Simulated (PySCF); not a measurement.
# 2-aminobenzaldehyde: a tour of settings, part 2 of 2

PySCF 2.14.0. Atoms count from 0. Earlier steps stand in the parts before.

**5. J couplings: revPBE/pcseg-1**

Job settings and geometry (Å):

```
{"job": {"kind": "j", "xc": "revPBE", "basis": "pcseg-1", "scf": {"damp": 0.1}}, "charge": 0, "multiplicity": 1}
N     -1.173452    -1.811775    -0.002073
C     -0.244916    -0.838257    -0.007904
C      1.126528    -1.143409    -0.039013
C      2.071339    -0.147452    -0.044319
C      1.692304     1.195446    -0.016035
C      0.358202     1.518286     0.018501
C     -0.632672     0.526842     0.021994
C     -2.023369     0.913178     0.053802
O     -2.986902     0.166774     0.061432
H     -0.903540    -2.777497    -0.039227
H     -2.146952    -1.535525     0.010985
H      1.423981    -2.182309    -0.057278
H      3.119849    -0.405989    -0.069795
H      2.444679     1.968453    -0.019887
H      0.048384     2.553422     0.044705
H     -2.181062     2.008757     0.072702
```

Level: revPBE/pcseg-1 indirect spin-spin coupling, non-relativistic, gas phase.

The log of the run:

```text
damping 0.10 in the first 6 cycles
final grid: 138264 points
cycle   1  E = -400.6102981777  dE =  1.457e+00  |g| = 8.081e-01  |ddm| = 4.741e+00
cycle   2  E = -400.0704823802  dE =  5.398e-01  |g| = 1.765e+00  |ddm| = 3.449e+00
cycle   3  E = -399.1590426898  dE =  9.114e-01  |g| = 2.733e+00  |ddm| = 4.614e+00
cycle   4  E = -389.6412275793  dE =  9.518e+00  |g| = 4.155e+00  |ddm| = 6.167e+00
cycle   5  E = -275.3819551046  dE =  1.143e+02  |g| = 1.749e+01  |ddm| = 1.232e+02
cycle   6  E = -276.7854452589  dE = -1.403e+00  |g| = 1.385e+01  |ddm| = 1.241e+02
cycle   7  E = -121.9943999253  dE =  1.548e+02  |g| = 1.802e+01  |ddm| = 3.614e+01
cycle   8  E = -334.8181430708  dE = -2.128e+02  |g| = 1.192e+01  |ddm| = 2.383e+02
cycle   9  E = -359.5080996769  dE = -2.469e+01  |g| = 7.984e+00  |ddm| = 2.406e+02
cycle  10  E = -343.5300883991  dE =  1.598e+01  |g| = 1.163e+01  |ddm| = 7.241e+01
cycle  11  E = -397.4446770968  dE = -5.391e+01  |g| = 3.622e+00  |ddm| = 6.630e+01
cycle  12  E = -393.3580301008  dE =  4.087e+00  |g| = 4.032e+00  |ddm| = 9.171e+00
cycle  13  E = -400.5103638350  dE = -7.152e+00  |g| = 9.384e-01  |ddm| = 8.937e+00
cycle  14  E = -399.9342969819  dE =  5.761e-01  |g| = 1.760e+00  |ddm| = 3.110e+00
cycle  15  E = -400.7506492618  dE = -8.164e-01  |g| = 1.477e-01  |ddm| = 2.144e+00
cycle  16  E = -400.7506399324  dE =  9.329e-06  |g| = 1.456e-01  |ddm| = 3.023e-01
cycle  17  E = -400.7560510219  dE = -5.411e-03  |g| = 2.655e-02  |ddm| = 1.775e-01
cycle  18  E = -400.7561750957  dE = -1.241e-04  |g| = 1.811e-02  |ddm| = 5.671e-02
cycle  19  E = -400.7562656488  dE = -9.055e-05  |g| = 3.956e-03  |ddm| = 2.549e-02
cycle  20  E = -400.7562689726  dE = -3.324e-06  |g| = 1.875e-03  |ddm| = 5.741e-03
cycle  21  E = -400.7562697038  dE = -7.312e-07  |g| = 6.632e-04  |ddm| = 2.128e-03
cycle  22  E = -400.7562697405  dE = -3.672e-08  |g| = 5.469e-04  |ddm| = 1.398e-03
cycle  23  E = -400.7562698198  dE = -7.924e-08  |g| = 1.283e-04  |ddm| = 8.376e-04
cycle  24  E = -400.7562698234  dE = -3.686e-09  |g| = 2.766e-05  |ddm| = 1.575e-04
cycle  25  E = -400.7562698236  dE = -1.794e-10  |g| = 3.497e-06  |ddm| = 3.183e-05
converged SCF energy = -400.7562698236

Indirect spin-spin couplings (Hz)
  i      j    bonds     total        FC       PSO       DSO        SD
  0 N    9 H    1    -87.700   -85.035    -2.304    -0.361         -
  0 N   10 H    1    -91.520   -89.789    -1.325    -0.406         -
  0 N   11 H    3     -2.137    -2.258     0.141    -0.020         -
  0 N   12 H    4     -0.187    -0.175    -0.145     0.133         -
  0 N   14 H    4     -0.555    -0.606    -0.094     0.145         -
  1 C    9 H    2      2.031     3.353    -0.804    -0.518         -
  1 C   10 H    2      1.442     2.637    -0.849    -0.346         -
  1 C   11 H    2     -0.781     0.262    -0.908    -0.135         -
  1 C   12 H    3      6.702     6.914     0.194    -0.405         -
  1 C   13 H    4     -1.212    -1.092     0.232    -0.352         -
  1 C   14 H    3      4.799     5.014     0.175    -0.391         -
  1 C   15 H    3      3.534     3.612     0.288    -0.366         -
  2 C    9 H    3      2.151     2.539    -0.470     0.081         -
  2 C   10 H    3      5.714     5.950     0.318    -0.554         -
  2 C   11 H    1    153.416   152.071     0.320     1.025         -
  2 C   12 H    2      0.060     1.356    -0.980    -0.317         -
  2 C   13 H    3      5.526     5.823     0.193    -0.490         -
  2 C   14 H    4     -1.543    -1.432     0.302    -0.413         -
  2 C   15 H    4      1.889     2.029     0.174    -0.314         -
  3 C   10 H    4      1.358     1.454     0.290    -0.386         -
  3 C   11 H    2     -1.331     0.029    -1.035    -0.325         -
  3 C   12 H    1    153.011   152.232    -0.128     0.906         -
  3 C   13 H    2      0.397     1.525    -0.805    -0.323         -
  3 C   14 H    3      6.746     6.995     0.238    -0.487         -
  4 C    9 H    5     -0.437    -0.332     0.209    -0.314         -
  4 C   10 H    5     -0.491    -0.320     0.138    -0.309         -
  4 C   11 H    3      6.018     6.330     0.174    -0.486         -
  4 C   12 H    2     -0.248     0.842    -0.775    -0.314         -
  4 C   13 H    1    155.643   154.443     0.270     0.930         -
  4 C   14 H    2     -1.041     0.255    -0.977    -0.318         -
  4 C   15 H    4     -0.302    -0.253     0.148    -0.198         -
  5 C    9 H    4      1.121     1.310     0.216    -0.404         -
  5 C   11 H    4     -1.401    -1.269     0.283    -0.416         -
  5 C   12 H    3      6.132     6.382     0.242    -0.492         -
  5 C   13 H    2     -0.053     1.273    -0.991    -0.335         -
  5 C   14 H    1    152.727   151.900    -0.169     0.996         -
  5 C   15 H    3      1.685     1.752    -0.283     0.216         -
  6 C    9 H    3      3.039     3.530     0.064    -0.555         -
  6 C   10 H    3      2.400     2.432    -0.229     0.198         -
  6 C   11 H    3      3.301     3.449     0.263    -0.411         -
  6 C   12 H    4     -1.253    -1.100     0.211    -0.365         -
  6 C   13 H    3      5.255     5.551     0.124    -0.420         -
  6 C   14 H    2      0.812     1.926    -0.972    -0.141         -
  6 C   15 H    2     20.797    21.409    -0.591    -0.021         -
  7 C    9 H    4     -0.634    -0.441     0.276    -0.469         -
  7 C   10 H    4     -0.466    -0.083    -0.621     0.238         -
  7 C   11 H    4      0.920     1.064     0.169    -0.313         -
  7 C   12 H    5      0.267     0.351     0.205    -0.289         -
  7 C   13 H    4      0.263     0.314     0.190    -0.242         -
  7 C   14 H    3      5.193     5.210    -0.252     0.235         -
  7 C   15 H    1    164.264   164.031    -0.931     1.164         -
  8 O    9 H    5     -0.988    -0.707    -0.478     0.197         -
  8 O   10 H    5      4.039     2.970     1.579    -0.510         -
  8 O   12 H    6      0.190     0.188    -0.149     0.150         -
  8 O   14 H    4      0.375     0.250    -0.038     0.163         -
  8 O   15 H    2     -2.695    -5.712     2.688     0.329         -
  9 H   10 H    2      0.659     1.614     4.632    -5.587         -
  9 H   11 H    4      0.783     0.179    -1.189     1.793         -
  9 H   12 H    5     -0.210     0.086     0.610    -0.906         -
  9 H   13 H    6     -0.307     0.154     0.843    -1.305         -
  9 H   14 H    5      0.209     0.783     1.058    -1.632         -
  9 H   15 H    5     -0.507     0.170     1.274    -1.952         -
 10 H   11 H    4     -0.459     0.224     1.338    -2.021         -
 10 H   13 H    6     -0.331     0.160     0.825    -1.316         -
 10 H   14 H    5     -0.353     0.065     0.734    -1.152         -
 10 H   15 H    5     -0.636     0.043     0.861    -1.540         -
 11 H   12 H    3      6.204     6.426     0.098    -0.321         -
 11 H   14 H    5     -0.273     0.398     1.157    -1.828         -
 12 H   13 H    3      5.173     5.354     0.209    -0.390         -
 12 H   14 H    4      0.297     0.970     1.156    -1.830         -
 12 H   15 H    6     -0.383     0.017     0.726    -1.125         -
 13 H   14 H    3      5.906     6.133     0.127    -0.354         -
 13 H   15 H    5     -0.227    -0.015     0.496    -0.708         -
 14 H   15 H    4      0.777    -0.027    -1.351     2.155         -
```

It took 45 s on 1 thread of Intel Xeon Platinum 8488C, shared host; peak memory 0.63 GiB.

The basis is not made for couplings: without tight functions at the nuclei these values are rough.

Beyond four bonds or across contacts, the largest of 1 Hz or more: O8–H10 4.0 Hz.

A choice of the couplings up to four bonds, sorted by the number of bonds, with means over like pairs; isotopes 13C, 1H, 15N, 17O:

```csv
pair,bonds,J (Hz),Fermi contact (Hz),dihedral (°)
C7–H15,1,164.3,164.0,–
C4–H13,1,155.6,154.4,–
C2–H11,1,153.4,152.1,–
C3–H12,1,153.0,152.2,–
C5–H14,1,152.7,151.9,–
N0–H9,1,-89.6,-87.4,–
C6–H15,2,20.8,21.4,–
O8–H15,2,-2.7,-5.7,–
C1–H9,2,1.7,3.0,–
C3–H11,2,-1.3,0.0,–
C4–H14,2,-1.0,0.3,–
C3–H14,3,6.7,7.0,180
C1–H12,3,6.7,6.9,-180
H11–H12,3,6.2,6.4,0
C5–H12,3,6.1,6.4,-180
C4–H11,3,6.0,6.3,-180
H13–H14,3,5.9,6.1,0
C2–H13,3,5.5,5.8,180
C6–H13,3,5.3,5.6,180
C7–H14,3,5.2,5.2,0
C2–H15,4,1.9,2.0,–
C2–H14,4,-1.5,-1.4,–
C5–H11,4,-1.4,-1.3,–
C6–H12,4,-1.3,-1.1,–
C1–H13,4,-1.2,-1.1,–
```

The spin-dipole term was not solved, so all couplings lack that part.

The response was solved for the nuclei of H alone, so couplings that need other nuclei can be missing.

Quadrupole couplings from the field gradients of the same density:

```csv
atom,isotope,eQq/h (MHz),η
O8,17O,10.4,0.17
N0,14N,-4.410,0.29
```

Joined with the shifts from before (PBE0/pcSseg-1, scaled to CDCl3 for protons on carbon, raw for the others), the couplings predict the line list below for 600 MHz.

1H NMR δ 9.61 (s, 1H), 7.21 (d, J = 5.9 Hz, 1H), 7.19 (dd, J = 6.2, 5.2 Hz, 1H), 6.88 (br s, 2H), 6.52 (dd, J = 5.9, 5.2 Hz, 1H), 6.34 (d, J = 6.2 Hz, 1H).

**6. Nuclear shieldings: B97-D/MINI**

Settings changed since step 5:

```diff
@@ -1,2 +1,2 @@
-{"job": {"kind": "j", "xc": "revPBE", "basis": "pcseg-1", "scf": {"damp": 0.1}}, "charge": 0, "multiplicity": 1}
+{"job": {"kind": "nmr", "xc": "B97-D", "basis": "MINI", "pop": false}, "charge": 0, "multiplicity": 1}
 N     -1.173452    -1.811775    -0.002073
```

With the program's defaults for keys left out, this is: GIAO B97-D/MINI NMR shielding, non-relativistic, gas phase.

The log of the run:

```text
coarse grid: 14096 points
cycle   1  E = -397.3062019148  dE =  1.838e+00  |g| = 5.994e-01  |ddm| = 6.823e+00
cycle   2  E = -394.6729803412  dE =  2.633e+00  |g| = 2.336e+00  |ddm| = 4.532e+00
cycle   3  E = -397.2576790034  dE = -2.585e+00  |g| = 6.183e-01  |ddm| = 4.393e+00
cycle   4  E = -397.4255311560  dE = -1.679e-01  |g| = 1.205e-01  |ddm| = 1.394e+00
cycle   5  E = -397.4198025365  dE =  5.729e-03  |g| = 1.718e-01  |ddm| = 5.894e-01
cycle   6  E = -397.4310898889  dE = -1.129e-02  |g| = 3.005e-02  |ddm| = 3.629e-01
cycle   7  E = -397.4313818098  dE = -2.919e-04  |g| = 8.716e-03  |ddm| = 6.342e-02
cycle   8  E = -397.4314107193  dE = -2.891e-05  |g| = 2.922e-03  |ddm| = 2.106e-02
cycle   9  E = -397.4314135285  dE = -2.809e-06  |g| = 8.179e-04  |ddm| = 5.889e-03
final grid: 138264 points
cycle  10  E = -397.4767204362  dE = -1.009e-05  |g| = 2.515e-03  |ddm| = 1.672e-02
cycle  11  E = -397.4767181467  dE =  2.289e-06  |g| = 3.457e-03  |ddm| = 1.162e-02
cycle  12  E = -397.4767224137  dE = -4.267e-06  |g| = 1.152e-03  |ddm| = 8.312e-03
cycle  13  E = -397.4767229615  dE = -5.478e-07  |g| = 1.520e-04  |ddm| = 2.328e-03
cycle  14  E = -397.4767229695  dE = -7.969e-09  |g| = 6.004e-05  |ddm| = 3.634e-04
cycle  15  E = -397.4767229704  dE = -9.588e-10  |g| = 3.066e-05  |ddm| = 1.311e-04
converged SCF energy = -397.4767229704

GIAO shielding tensors (ppm)
atom      isotropic    diamagn.    paramagn.     s11        s22        s33       span
  0 N      216.844     308.066     -91.222    157.024    233.601    259.909    102.885
  1 C      109.779     238.460    -128.681     58.735     75.726    194.876    136.141
  2 C      124.451     241.580    -117.130     71.402    103.660    198.290    126.888
  3 C      111.977     242.042    -130.065     45.334     81.118    209.477    164.143
  4 C      123.409     242.675    -119.265     63.863     96.403    209.961    146.098
  5 C      109.439     241.628    -132.189     51.232     71.980    205.105    153.873
  6 C      129.336     236.515    -107.179     81.801     85.499    220.709    138.908
  7 C       86.076     244.556    -158.480     20.696     96.288    141.244    120.548
  8 O     -323.443     383.808    -707.251  -1091.362   -341.247    462.280   1553.642
  9 H       26.042      27.243      -1.201     18.943     23.753     35.429     16.486
 10 H       22.630      25.291      -2.660     11.731     22.186     33.974     22.244
 11 H       24.092      28.904      -4.812     19.037     26.061     27.177      8.140
 12 H       23.064      28.833      -5.769     18.902     24.184     26.105      7.203
 13 H       23.548      29.156      -5.607     19.147     24.380     27.117      7.969
 14 H       23.040      28.822      -5.781     19.144     24.553     25.424      6.280
 15 H       19.469      26.688      -7.219     16.832     17.723     23.853      7.021
```

It took 8.4 s on 1 thread of Intel Xeon Platinum 8488C, shared host; peak memory 0.48 GiB.

In short: δ C7 131.3, C5 107.9, C1 107.6, C3 105.4, H15 11.27, H14 7.70 ppm.

**7. Side by side: NMR shifts**

Shifts (ppm) of some atoms, chosen among heavy atoms and hydrogens apart, means over like atoms, with basis size and wall time:

```csv
run,C7,C1,C5,C3,H15,H9,O8,functions,time
PBE0/pcSseg-1,198.6,155.9,142.1,141.3,10.08,6.88,592.5,188,34 s
B97-D/MINI,131.3,107.6,107.9,105.4,11.27,6.40,686.6,52,8.4 s
```

**8. Side by side: electronic excitations**

Excitations and ground-state properties, with basis size and wall time:

```csv
run,lowest singlet (eV),brightest (eV),f,gap (eV),α (Å³),μ (D),functions,time
PBE0/def2-SVPD,3.80,5.65,0.306,4.57,14.18,2.57,239,43 s
BHandHLYP/def2-SVPD,4.14,6.10,0.529,6.38,13.87,2.64,239,73 s
```

**9. Results**

This closing draws on all 2 parts.

| quantity | value |
| --- | --- |
| 13C shifts against TMS (PBE0/pcSseg-1) | 198.6, 155.9, 142.1, 141.3, 120.1, 119.1, 118.1 ppm |
| 1H shifts against TMS (PBE0/pcSseg-1, means over atoms taken as alike) | 10.08, 7.54, 7.52, 6.88, 6.81, 6.61 ppm |
| 15N shifts against NH3 (PBE0/pcSseg-1) | 91.0 ppm |
| 17O shifts against H2O (PBE0/pcSseg-1) | 592.5 ppm |
| lowest singlet (PBE0/def2-SVPD) | 3.80 eV (326 nm), f = 0.093 |
| brightest single state of those computed | state 4, 5.65 eV, f = 0.306 |
| lowest triplet | 2.84 eV |
| largest coupling of the table (revPBE/pcseg-1) | 1J(C,H) C7–H15, 164.3 Hz |
| range of the shift of O8 | 592.5 to 686.6 ppm |
| range of the lowest singlet | 3.80 to 4.14 eV |
| property runs in this session | 5, of which 0 failed and 1 gave unsound results |

**Reading.** Single values in the summary come from the first sound run of each kind (PBE0/pcSseg-1; PBE0/def2-SVPD; revPBE/pcseg-1), which need not be the best level. The most deshielded carbon is C7 (aldehyde carbonyl carbon), at 198.6 ppm: the double bond to the heteroatom, with no lone-pair donor beside it, deshields it most. The most deshielded hydrogen is H15 (hydrogen on an aldehyde carbonyl carbon), at 10.08 ppm: deshielded by the polar, anisotropic C=O bond. Of the pairs tabulated at revPBE/pcseg-1, C7–H15 couples most strongly (164.3 Hz; Fermi contact 164.0 Hz). Couplings across rotatable bonds belong to this one conformer; where others are populated, the observed values are averages. Across the 2 runs the shift of O8 moves most, between 592.5 (PBE0/pcSseg-1) and 686.6 ppm (B97-D/MINI). A minimal basis is unusable for shieldings, so that end is no result. Couplings from bases without tight functions are rough.
